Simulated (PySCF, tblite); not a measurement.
# C2H11AsOSi2: geometry, infrared bands and NMR shifts

What infrared bands and NMR shifts should C2H11AsOSi2 (`CO[SiH2][As](C)[SiH3]`) show?

The runs use tblite 0.8.0 and PySCF 2.14.0, with density-fitted response routines of our own; the level of theory stands in each step. All values are computed, except where a source is named. Atoms are numbered from 0 throughout.

## (1) The starting structure

17 atoms, charge 0, multiplicity 1; geometry from: force field or distance geometry start.

Bonds of the start (Å): C0–O1 1.42, O1–Si2 1.72, Si2–As3 2.32, As3–C4 1.97, As3–Si5 2.31, C0–H6 1.11, C0–H7 1.11, C0–H8 1.12, Si2–H9 1.47, Si2–H10 1.48, C4–H11 1.12, C4–H12 1.11, C4–H13 1.10, Si5–H14 1.47, Si5–H15 1.46, Si5–H16 1.48.

## (2) Relaxing the molecule with GFN2-xTB

Job settings and geometry (Å):

```
{"job": {"kind": "relax", "xc": "GFN2-xTB", "basis": "xTB"}, "charge": 0, "multiplicity": 1}
C      2.931400    -0.086700     0.418200
O      2.053700     0.368500    -0.604600
Si     0.684300    -0.679600    -0.641800
As    -0.710700    -0.229900     1.162100
C     -2.267900    -1.132000     0.357800
Si    -1.302700     1.853700     0.345500
H      3.298800    -1.108100     0.206900
H      3.811400     0.592300     0.452600
H      2.443800    -0.036700     1.421600
H      1.083600    -2.089300    -0.617300
H     -0.067000    -0.427200    -1.892900
H     -2.400400    -0.815500    -0.703100
H     -2.122400    -2.227600     0.393600
H     -3.176400    -0.871600     0.920700
H     -2.448900     2.380100     1.109300
H     -1.662500     1.748700    -1.060800
H     -0.155000     2.772900     0.495600
```

Run with:

```bash
$ OMP_NUM_THREADS=1 python probes_run.py task.json out
```

One launch serves the whole session: the jobs run in the order shown.

What it wrote:

```text
step      E/eV     max force
  0    -539.34448    2.318
  1    -539.46226    1.451
  2    -539.52838    0.787
  3    -539.54584    0.599
  4    -539.58873    0.432
  5    -539.60383    0.376
  6    -539.62920    0.460
  7    -539.64376    0.389
  8    -539.65825    0.260
  9    -539.66661    0.300
 10    -539.67368    0.279
 11    -539.68104    0.317
 12    -539.69014    0.321
 13    -539.69798    0.224
 14    -539.70313    0.213
 15    -539.70720    0.186
 16    -539.71153    0.183
 17    -539.71601    0.174
 18    -539.72006    0.197
 19    -539.72351    0.207
 20    -539.72710    0.181
 21    -539.73116    0.169
 22    -539.73440    0.138
 23    -539.73600    0.107
 24    -539.73687    0.075
 25    -539.73761    0.070
 26    -539.73839    0.076
 27    -539.73926    0.069
 28    -539.74004    0.063
 29    -539.74067    0.065
 30    -539.74115    0.056
 31    -539.74160    0.054
 32    -539.74209    0.057
 33    -539.74254    0.060
 34    -539.74294    0.057
 35    -539.74333    0.049
 36    -539.74376    0.051
 37    -539.74423    0.055
 38    -539.74467    0.044
 39    -539.74504    0.047
 40    -539.74537    0.052
 41    -539.74577    0.056
 42    -539.74624    0.063
 43    -539.74680    0.067
 44    -539.74747    0.084
 45    -539.74828    0.080
 46    -539.74915    0.082
 47    -539.74988    0.065
 48    -539.75031    0.042
 49    -539.75053    0.031
 50    -539.75069    0.034
 51    -539.75081    0.034
 52    -539.75090    0.023
 53    -539.75096    0.025
 54    -539.75102    0.019
 55    -539.75108    0.022
 56    -539.75112    0.019
 57    -539.75115    0.012
 58    -539.75119    0.016
 59    -539.75124    0.021
 60    -539.75130    0.029
 61    -539.75137    0.026
 62    -539.75142    0.016
 63    -539.75147    0.019
 64    -539.75152    0.023
 65    -539.75159    0.028
 66    -539.75167    0.026
 67    -539.75176    0.023
 68    -539.75184    0.022
 69    -539.75194    0.033
 70    -539.75206    0.031
 71    -539.75217    0.026
 72    -539.75224    0.021
 73    -539.75229    0.023
 74    -539.75236    0.029
 75    -539.75245    0.036
 76    -539.75257    0.038
 77    -539.75267    0.025
 78    -539.75273    0.025
 79    -539.75276    0.016
 80    -539.75279    0.011
 81    -539.75280    0.008
```

The steps of the relaxation: (not every step is listed)

| step | energy from step 0 (eV) | largest force (eV/Å) |
| --- | --- | --- |
| 0 | 0.0000 | 2.3175 |
| 1 | -0.1178 | 1.4514 |
| 2 | -0.1839 | 0.7869 |
| 3 | -0.2014 | 0.5988 |
| 4 | -0.2443 | 0.4322 |
| 5 | -0.2594 | 0.3759 |
| 6 | -0.2847 | 0.4599 |
| 7 | -0.2993 | 0.3894 |
| 8 | -0.3138 | 0.2604 |
| 14 | -0.3587 | 0.2131 |
| 20 | -0.3826 | 0.1809 |
| 26 | -0.3939 | 0.0765 |
| 32 | -0.3976 | 0.0567 |
| 38 | -0.4002 | 0.0443 |
| 44 | -0.4030 | 0.0840 |
| 50 | -0.4062 | 0.0339 |
| 56 | -0.4066 | 0.0191 |
| 62 | -0.4069 | 0.0161 |
| 68 | -0.4074 | 0.0225 |
| 74 | -0.4079 | 0.0292 |
| 76 | -0.4081 | 0.0381 |
| 77 | -0.4082 | 0.0253 |
| 78 | -0.4083 | 0.0248 |
| 79 | -0.4083 | 0.0162 |
| 80 | -0.4083 | 0.0114 |
| 81 | -0.4083 | 0.0081 |

Distances of close pairs at the start and the end, largest changes first:

| bond | before (Å) | after (Å) | change (Å) |
| --- | --- | --- | --- |
| O1–Si2 | 1.725 | 1.629 | -0.096 |
| C0–O1 | 1.423 | 1.387 | -0.035 |
| C4–H11 | 1.115 | 1.090 | -0.025 |
| C0–H7 | 1.112 | 1.091 | -0.021 |
| C0–H8 | 1.117 | 1.099 | -0.018 |
| Si2–H10 | 1.481 | 1.464 | -0.017 |
| Si5–H15 | 1.455 | 1.471 | +0.016 |
| C4–H12 | 1.106 | 1.091 | -0.015 |

The final coordinates are the input of the step that follows.

## (3) Vibrational analysis with GFN2-xTB

Job settings and geometry (Å):

```
{"job": {"kind": "ir", "xc": "GFN2-xTB", "basis": "xTB"}, "charge": 0, "multiplicity": 1}
C      2.924186    -0.041208     0.468868
O      2.119853    -0.073908    -0.661072
Si     0.667521    -0.801473    -0.786955
As    -0.664146    -0.253118     1.037801
C     -2.299870    -1.169628     0.405219
Si    -1.260960     1.889359     0.367035
H      3.454566    -0.990194     0.589992
H      3.653527     0.761616     0.352264
H      2.328859     0.145035     1.373890
H      0.839943    -2.269513    -0.847029
H      0.324901    -0.315075    -2.124359
H     -2.545975    -0.901845    -0.621829
H     -2.166362    -2.250889     0.453636
H     -3.145850    -0.908466     1.042134
H     -2.382236     2.371162     1.191129
H     -1.704043     1.989263    -1.032500
H     -0.150911     2.830912     0.554983
```

What it wrote:

```text
mode    cm-1     km/mol
  1      21.9      0.58
  2      70.0      2.21
  3      77.4      1.12
  4      93.8      0.44
  5      98.9      1.47
  6     138.3      2.36
  7     150.2      2.76
  8     166.3      0.11
  9     170.2      1.54
 10     287.8     12.94
 11     355.6      0.46
 12     371.6     13.18
 13     436.5     44.86
 14     453.7     27.22
 15     475.0     19.20
 16     567.2     30.12
 17     616.3     23.05
 18     711.5    205.16
 19     760.7    578.70
 20     789.3    367.19
 21     794.4    292.93
 22     801.5    213.08
 23     814.9    119.16
 24     821.5     52.98
 25     827.3     75.22
 26    1131.7     51.64
 27    1138.6     36.92
 28    1162.3    117.56
 29    1319.4      1.92
 30    1419.8      0.74
 31    1468.6      0.29
 32    1471.3      4.61
 33    1476.8      0.86
 34    1487.5      2.71
 35    2094.1    413.29
 36    2170.4    342.73
 37    2177.2    194.48
 38    2211.0    323.09
 39    2236.8    335.94
 40    2869.2     56.83
 41    2940.9     40.58
 42    2971.4     41.12
 43    2973.1     38.93
 44    2981.1     16.25
 45    2986.5     26.80
```

Which atoms move in the most intense modes:

| cm⁻¹ | km/mol | atoms |
| --- | --- | --- |
| 761 | 578.7 | Si2 19 %, H16 15 %, O1 15 %, H15 14 % |
| 789 | 367.2 | H16 23 %, H15 19 %, Si2 17 %, H10 10 % |
| 794 | 292.9 | H16 42 %, H14 35 % |
| 802 | 213.1 | H9 34 %, H10 32 %, H15 11 % |
| 2094 | 413.3 | H9 96 % |
| 2170 | 342.7 | H14 78 %, H15 17 % |
| 2211 | 323.1 | H16 97 % |
| 2237 | 335.9 | H10 95 % |

## (4) NMR shieldings: PBE0/pcSseg-1

Settings changed since step 3:

```diff
@@ -1,2 +1,2 @@
-{"job": {"kind": "ir", "xc": "GFN2-xTB", "basis": "xTB"}, "charge": 0, "multiplicity": 1}
+{"job": {"kind": "nmr", "xc": "PBE0", "basis": "pcSseg-1"}, "charge": 0, "multiplicity": 1}
 C      2.924186    -0.041208     0.468868
```

Level: GIAO PBE0/pcSseg-1 NMR shielding, non-relativistic, gas phase.

What it wrote:

```text
coarse grid: 62888 points
cycle   1  E = -2971.8749979379  dE = -4.770e-01  |g| = 9.429e-01  |ddm| = 3.715e+00
cycle   2  E = -2971.7325262799  dE =  1.425e-01  |g| = 1.193e+00  |ddm| = 1.535e+00
cycle   3  E = -2971.9636880410  dE = -2.312e-01  |g| = 2.370e-01  |ddm| = 1.211e+00
cycle   4  E = -2971.9730922313  dE = -9.404e-03  |g| = 5.004e-02  |ddm| = 1.905e-01
cycle   5  E = -2971.9733938717  dE = -3.016e-04  |g| = 1.786e-02  |ddm| = 4.946e-02
cycle   6  E = -2971.9734801551  dE = -8.628e-05  |g| = 3.556e-03  |ddm| = 2.004e-02
cycle   7  E = -2971.9734831864  dE = -3.031e-06  |g| = 6.313e-04  |ddm| = 3.690e-03
final grid: 129648 points
cycle   8  E = -2971.9735008582  dE = -3.138e-08  |g| = 6.662e-04  |ddm| = 1.559e-03
cycle   9  E = -2971.9735008302  dE =  2.799e-08  |g| = 7.752e-04  |ddm| = 1.228e-03
cycle  10  E = -2971.9735009501  dE = -1.198e-07  |g| = 7.051e-05  |ddm| = 6.017e-04
cycle  11  E = -2971.9735009511  dE = -1.011e-09  |g| = 1.239e-05  |ddm| = 6.909e-05
cycle  12  E = -2971.9735009511  dE = -1.091e-11  |g| = 2.904e-06  |ddm| = 1.215e-05
converged SCF energy = -2971.9735009511

GIAO shielding tensors (ppm)
atom      isotropic    diamagn.    paramagn.     s11        s22        s33       span
  0 C      132.838     244.419    -111.581    107.072    109.153    182.290     75.218
  1 O      332.962     397.266     -64.304    258.127    351.427    389.332    131.205
  2 Si     347.827     880.863    -533.036    275.479    338.438    429.565    154.086
  3 As    1926.833    2882.485    -955.652   1734.533   1845.835   2200.131    465.598
  4 C      190.193     248.319     -58.126    180.454    191.739    198.384     17.930
  5 Si     424.336     880.805    -456.469    375.710    418.437    478.861    103.151
  6 H       28.092      28.088       0.004     24.259     25.201     34.814     10.555
  7 H       27.836      28.169      -0.333     23.728     25.199     34.580     10.852
  8 H       28.044      31.029      -2.985     22.287     28.899     32.946     10.660
  9 H       26.031      30.158      -4.127     21.629     24.974     31.489      9.861
 10 H       26.280      30.678      -4.398     22.294     25.383     31.164      8.871
 11 H       30.794      30.514       0.281     24.184     28.732     39.468     15.284
 12 H       31.004      29.735       1.269     24.410     27.608     40.994     16.584
 13 H       30.755      29.067       1.688     24.712     27.486     40.066     15.354
 14 H       27.603      29.266      -1.663     23.487     25.135     34.187     10.700
 15 H       27.684      29.585      -1.902     23.760     25.446     33.846     10.085
 16 H       27.556      29.632      -2.076     23.426     25.276     33.965     10.538
```

It took 61 s on 1 thread of Arm Neoverse N1, shared host; peak memory 1 GiB.

The references, computed at this level on geometries of the same kind, shield at (ppm): ¹H TMS 31.72, ¹³C TMS 186.9, ²⁹Si TMS 349.2, ¹⁷O H2O 336.1, ⁷⁵As AsH3 1989. Their shielding less the atom's gives the shift. The references are single molecules in the gas phase, so shifts against H2O, NH3, PH3, H3PO4 or CFCl3 are not on the usual liquid scales and can be off by tens of ppm. Shifts against hydride references such as AlH4− lie on their own scale. Atoms listed in one row are averaged.

| atoms | environment | σ (ppm) | δ (ppm) |
| --- | --- | --- | --- |
| C0 | methyl carbon bonded to O | 132.8 | 54.1 |
| C4 | methyl carbon bonded to As | 190.2 | -3.3 |
| H9, H10 | hydrogen on a silicon bonded to As, O | 26.16 | 5.56 |
| H14, H15, H16 | hydrogen on a silicon bonded to As | 27.61 | 4.10 |
| H6, H7, H8 | hydrogen on a methyl carbon bonded to O | 27.99 | 3.73 |
| H11, H12, H13 | hydrogen on a methyl carbon bonded to As | 30.85 | 0.87 |
| O1 | oxygen bonded to C, Si | 333.0 | 3.1 |
| Si2 | silicon bonded to As, O, 2 H | 347.8 | 1.3 |
| Si5 | silicon bonded to As, 3 H | 424.3 | -75.2 |
| As3 | arsenic bonded to C, 2 Si | 1927 | 62 |

The run also stored atomic charges by several schemes (e):

| atoms | Mulliken | IAO | Hirshfeld | ESP fit |
| --- | --- | --- | --- | --- |
| C0 | -0.02 | -0.20 | -0.04 | 0.05 |
| O1 | -0.63 | -0.63 | -0.23 | -0.46 |
| Si2 | 0.80 | 0.80 | 0.32 | 0.69 |
| As3 | -0.54 | -0.04 | 0.03 | -0.28 |
| C4 | -0.42 | -0.59 | -0.16 | -0.22 |
| Si5 | 0.41 | 0.37 | 0.23 | 0.37 |

Mayer bond orders: C0–O1 0.91, O1–Si2 0.97, Si2–As3 0.87, As3–C4 1.02, As3–Si5 0.91.

## (5) What came out

| quantity | value |
| --- | --- |
| strongest single infrared mode (GFN2-xTB) | 761 cm⁻¹, 579 km/mol |
| zero-point energy (GFN2-xTB) | 73.7 kcal/mol |
| ¹³C shifts against TMS (PBE0/pcSseg-1) | 54.1, -3.3 ppm |
| ¹H shifts against TMS (PBE0/pcSseg-1, means over atoms taken as alike) | 5.56, 4.10, 3.73, 0.87 ppm |
| ¹⁷O shifts against H2O (PBE0/pcSseg-1) | 3.1 ppm |
| ²⁹Si shifts against TMS (PBE0/pcSseg-1) | 1.3, -75.2 ppm |
| ⁷⁵As shifts against AsH3 (PBE0/pcSseg-1) | 62 ppm |

Relaxing lowered the energy by 0.408 eV in 81 steps; the close pair that moved most is O1–Si2, from 1.725 to 1.629 Å. All 45 modes are real, so the xTB geometry is a minimum. The strongest single mode, at 761 cm⁻¹, has its largest shares on Si2, H16, O1 and H15 (the list is cut at 4 atoms). GFN2-xTB is a fitted tight-binding method: band positions and strengths are rough. Its intensities can rank the bands wrongly. The most deshielded carbon is C0 (methyl carbon bonded to O), at 54.1 ppm: pulled downfield by the heteroatom. At PBE0/pcSseg-1: Shielding is most anisotropic at As3 (span 466 ppm, paramagnetic term -956 ppm). Spin-orbit coupling is left out, which matters for shieldings and couplings at and beside the heavy atoms.
